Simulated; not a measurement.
# C3H7BFN: single point in a Gaussian basis, by script

Wanted for C3H7BFN: a single point in a Gaussian basis.

All numbers are computed with an electronic-structure code through its Python package. Level of theory: r2SCAN0/6-31G*.

### Step 1. The system

Bond lengths: C1–C2 1.463 Å, C2–N3 1.157 Å, N3–B4 1.487 Å, B4–C5 1.600 Å, C5–F6 1.382 Å, C1–H7 1.109 Å, C1–H8 1.109 Å, C1–H9 1.109 Å, B4–H10 1.192 Å, B4–H11 1.192 Å, C5–H12 1.110 Å, C5–H13 1.110 Å. Angles (14 of 20 angles, heavy atoms first): C1–C2–N3 180.0°, C2–N3–B4 180.0°, N3–B4–C5 109.8°, B4–C5–F6 109.6°, C2–C1–H7 109.5°, C2–C1–H8 109.5°, C2–C1–H9 109.5°, N3–B4–H10 109.3°, N3–B4–H11 109.3°, C5–B4–H10 109.6°, C5–B4–H11 109.6°, B4–C5–H12 109.8°, B4–C5–H13 109.8°, F6–C5–H12 109.2°.

No structure file is read: the coordinates are typed or built in the script.

### Step 2. Script

File c3h7bfn_energy.py:

```python
'''Single point of C3H7BFN in a Gaussian basis.'''

from pathlib import Path

import dft as az
import numpy as np

molecule = (
    az.Crystal.molecule()
    .atom('C', (2.7425, -0.2326, -0.146))
    .atom('C', (1.3289, 0.0138, 0.1378))
    .atom('N', (0.2104, 0.2085, 0.3619))
    .atom('B', (-1.2267, 0.4587, 0.65))
    .atom('C', (-2.1315, -0.1909, -0.4992))
    .atom('F', (-3.4658, 0.0444, -0.2267))
    .atom('H', (3.3575, 0.1157, 0.7092))
    .atom('H', (3.0372, 0.319, -1.0624))
    .atom('H', (2.9047, -1.3192, -0.3001))
    .atom('H', (-1.5074, -0.0252, 1.7024))
    .atom('H', (-1.4203, 1.6338, 0.696))
    .atom('H', (-1.9553, -1.2861, -0.5424))
    .atom('H', (-1.8742, 0.2602, -1.4804))
)

base = (
    molecule.calculation()
    .basis(gaussian='6-31G*')
    .functional('r2scan0')
    .forces()
    .orbitals()
)
print(base.to_yaml())
out = base.run(threads=1, backend='cpu', runs_dir='out')
report = out.report

print('reference energy %16.6f eV' % report['reference_energy_ev'])
print('total energy     %16.6f eV' % report['free_energy_ev'])
print('occupied orbitals outside the frozen core (up, down):', report['n_occupied'], ' frozen:', report['n_frozen'], ' virtual:', report['n_virtual'])

field = report['mean_field']
print('<S^2> =', round(abs(field['state']['spin_squared']), 4), ' all-electron relativity setting:', field['relativity'])
print('passes:', field['passes'])
if 'symmetry' in field:
    print('occupied orbitals by irrep:', field['symmetry']['occupied'])

symbols = [site.symbol for site in molecule.cartesian_sites]
print('forces (eV/A)')
for symbol, f in zip(symbols, report['forces_ev_ang']):
    print(f'  {symbol:2s} {f[0]:9.4f} {f[1]:9.4f} {f[2]:9.4f}')

charges = report['charge_distribution']
dipole = np.array(charges['dipole_moment_e_ang']) * 4.803205
print('dipole (D): {:.3f} {:.3f} {:.3f}, length {:.3f}'.format(*dipole, np.linalg.norm(dipole)))
print('atom  Mulliken   Lowdin')
for symbol, m, l in zip(symbols, charges['mulliken_charges_e'], charges['lowdin_charges_e']):
    print(f'{symbol:4s} {m:9.3f} {l:8.3f}')

lines = Path(report['orbitals_path']).read_text().splitlines()
field_of = lambda key: [line.split('=')[1].strip() for line in lines if line.startswith(key)]
orbitals = [(27.211386 * float(e), s, float(n)) for e, s, n in zip(field_of('Ene='), field_of('Spin='), field_of('Occup='))]
homo = max(e for e, _, n in orbitals if n > 0.5)
lumo = min(e for e, _, n in orbitals if n < 0.5)
print(f'HOMO {homo:.3f} eV, LUMO {lumo:.3f} eV, gap {lumo - homo:.3f} eV')
```

### Step 3. Running it

The run is started by

```console
$ python c3h7bfn_energy.py
```

The log of the run:

```text
crystal:
  periodic: [false, false, false]
  atoms:
    - { symbol: C, position_ang: [2.7425, -0.2326, -0.146] }
    - { symbol: C, position_ang: [1.3289, 0.0138, 0.1378] }
    - { symbol: "N", position_ang: [0.2104, 0.2085, 0.3619] }
    - { symbol: B, position_ang: [-1.2267, 0.4587, 0.65] }
    - { symbol: C, position_ang: [-2.1315, -0.1909, -0.4992] }
    - { symbol: F, position_ang: [-3.4658, 0.0444, -0.2267] }
    - { symbol: H, position_ang: [3.3575, 0.1157, 0.7092] }
    - { symbol: H, position_ang: [3.0372, 0.319, -1.0624] }
    - { symbol: H, position_ang: [2.9047, -1.3192, -0.3001] }
    - { symbol: H, position_ang: [-1.5074, -0.0252, 1.7024] }
    - { symbol: H, position_ang: [-1.4203, 1.6338, 0.696] }
    - { symbol: H, position_ang: [-1.9553, -1.2861, -0.5424] }
    - { symbol: H, position_ang: [-1.8742, 0.2602, -1.4804] }
basis:
  gaussian:
    orbitals: "6-31G*"
hamiltonian:
  xc: r2scan0
output:
  orbitals: {}
  forces: true
reference energy     -8101.607303 eV
total energy         -8101.607303 eV
occupied orbitals outside the frozen core (up, down): [23, 23]  frozen: 0  virtual: [81, 81]
<S^2> = 0.0  all-electron relativity setting: none
passes: {'evaluations': 17, 'products': 13}
occupied orbitals by irrep: [{'A': 23}, {'A': 23}]
forces (eV/A)
  C    -0.0024    0.0026   -0.0072
  C    -0.7013    0.0812    0.0766
  N     1.9852   -0.2557   -0.2489
  B    -1.1960    0.2326    0.2795
  C     0.6872   -0.3696   -0.5510
  F     0.0030   -0.0297   -0.0484
  H    -0.3467   -0.2174   -0.5248
  H    -0.1427   -0.3399    0.5542
  H    -0.0624    0.6549    0.0912
  H     0.2145   -0.2800    0.4714
  H     0.2569    0.5298   -0.0196
  H    -0.3273    0.3847   -0.2730
  H    -0.3678   -0.3936    0.2001
dipole (D): 8.989 -1.397 -1.524, length 9.224
atom  Mulliken   Lowdin
C       -0.599   -0.310
C        0.402    0.023
N       -0.271    0.268
B       -0.073   -0.571
C       -0.055   -0.133
F       -0.344   -0.079
H        0.264    0.183
H        0.263    0.182
H        0.263    0.183
H       -0.037    0.029
H       -0.037    0.029
H        0.112    0.097
H        0.112    0.097
HOMO -7.046 eV, LUMO -0.516 eV, gap 6.529 eV
```

Wall time 8.5 s (1 thread of Arm Neoverse V1, shared host); peak memory 0.29 GiB.

Lines on the test bed's own set-up are left out of the output.

### Step 4. What the engine kept of the run

From the engine's report, whether the script printed it or not:

| item | value |
| --- | --- |
| SCF cycles in all | 19 |
| orbitals | 104 |
| total energy (eV) | -8101.60730 |

### Step 5. Orbitals and fields

The fields below are evaluated on a grid from the run's orbitals.

Frontier orbitals at r2SCAN0/6-31G*, with the share of their density that lies nearest to each atom:

| orbital | energy (eV) | lies on |
| --- | --- | --- |
| HOMO-1 | -7.39 | H10, H11 about 28 % each; B4 13 %; H12, H13 about 7 % each |
| HOMO | -7.05 | C5 26 %; F6 22 %; B4 19 % |
| LUMO | -0.52 | C2 41 %; N3 31 %; H7 9 % |

ELF in a plane through or near 7 of the atoms.

Ten even steps from ' ' (0.00) to '@' (1.00):
```
                                                        
                                                        
                                                        
                                                        
            ..                ..::::..                  
        ::**%%::      ......  ::====--..                
      ..##@@@@##  ..--++++++--::==++==..                
      ::%%@@@@@@::--**######%%--....::..  ....          
      ..**@@@@@@++##--++##++****==..==::..****::        
        ::**%%----@@++++%%::##**--%%@@==++%%%%++..      
        ..--++==..@@----%%####==++@@##==##::##**..      
          ::++====******##**--..--++**--##**%%**..      
          ::==**==::::====::    ..==----==####++..      
          ..::--::      ..      ..==**++..::--..        
              ..                  ::--::                
                                    ..                  
                                                        
                                                        
                                                        
                                                        
```
The map spans 12.1 Å across and 8.0 Å up, centred on the molecule. Atoms in the plane (x, y in Å): C1 (-2.8, -0.1), C2 (-1.3, 0.2), N3 (-0.2, 0.4), B4 (1.3, 0.7), C5 (2.1, -0.6), F6 (3.5, -0.3), H7 (-3.3, 0.8).

log10 of the density (e/Å³) in the same plane.

Values, 10 rows by 14 columns:
```
-4.0 -4.0 -4.0 -4.0 -4.0 -4.0 -4.0 -4.0 -4.0 -4.0 -4.0 -4.0 -4.0 -4.0
-4.0 -4.0 -4.0 -4.0 -4.0 -4.0 -4.0 -3.1 -2.6 -2.7 -3.4 -4.0 -4.0 -4.0
-4.0 -4.0 -3.2 -2.7 -2.9 -2.7 -2.4 -2.0 -1.4 -1.5 -2.4 -4.0 -4.0 -4.0
-4.0 -3.5 -1.9 -0.9 -1.4 -1.2 -0.8 -0.7 -0.3 -0.6 -1.8 -2.7 -4.0 -4.0
-4.0 -3.1 -1.3  0.2 -0.2  0.1  0.5  0.5  0.8 -0.3 -0.7 -0.6 -2.1 -4.0
-4.0 -3.2 -1.5 -0.1  0.3  0.3  0.2  0.0 -0.3  0.3  0.3  0.7 -1.4 -4.0
-4.0 -3.6 -1.9 -0.6 -0.5 -1.0 -1.1 -1.5 -0.8  0.2 -0.2 -0.2 -1.8 -4.0
-4.0 -4.0 -2.8 -1.9 -1.9 -2.4 -2.7 -2.7 -1.6 -0.9 -1.4 -2.2 -3.8 -4.0
-4.0 -4.0 -4.0 -3.3 -3.2 -3.9 -4.0 -3.7 -2.5 -2.1 -2.5 -3.8 -4.0 -4.0
-4.0 -4.0 -4.0 -4.0 -4.0 -4.0 -4.0 -4.0 -4.0 -3.9 -4.0 -4.0 -4.0 -4.0
```
The map spans 12.1 Å across and 8.0 Å up, centred on the molecule. Atoms in the plane (x, y in Å): C1 (-2.8, -0.1), C2 (-1.3, 0.2), N3 (-0.2, 0.4), B4 (1.3, 0.7), C5 (2.1, -0.6), F6 (3.5, -0.3), H7 (-3.3, 0.8).

On the surface of density 0.002 e/bohr³ the electrostatic potential runs from -2.05 V near F6 to 2.22 V near H9.

### Step 6. Summary of results

```
                                        quantity          value
                                    total energy  -8101.6073 eV
                                   largest force     2.017 eV/Å
                                   dipole moment         9.22 D
HOMO-LUMO gap of the mean field (r2SCAN0/6-31G*)        6.53 eV
```

In words: Forces reach 2.02 eV/Å, so the atoms aren't at rest. What to keep in mind:
- The geometry is a force-field or estimated start, not a minimum of this method, and the basis set is short of its limit.
- The Löwdin charges here are taken after orthogonalising the functions within each atom; they differ from plain Löwdin charges, and their signs can be unphysical.
- Levels such as HOMO and LUMO are orbital energies: with these approximate functionals they aren't the ionisation energy and electron affinity, and their gap isn't the fundamental gap.
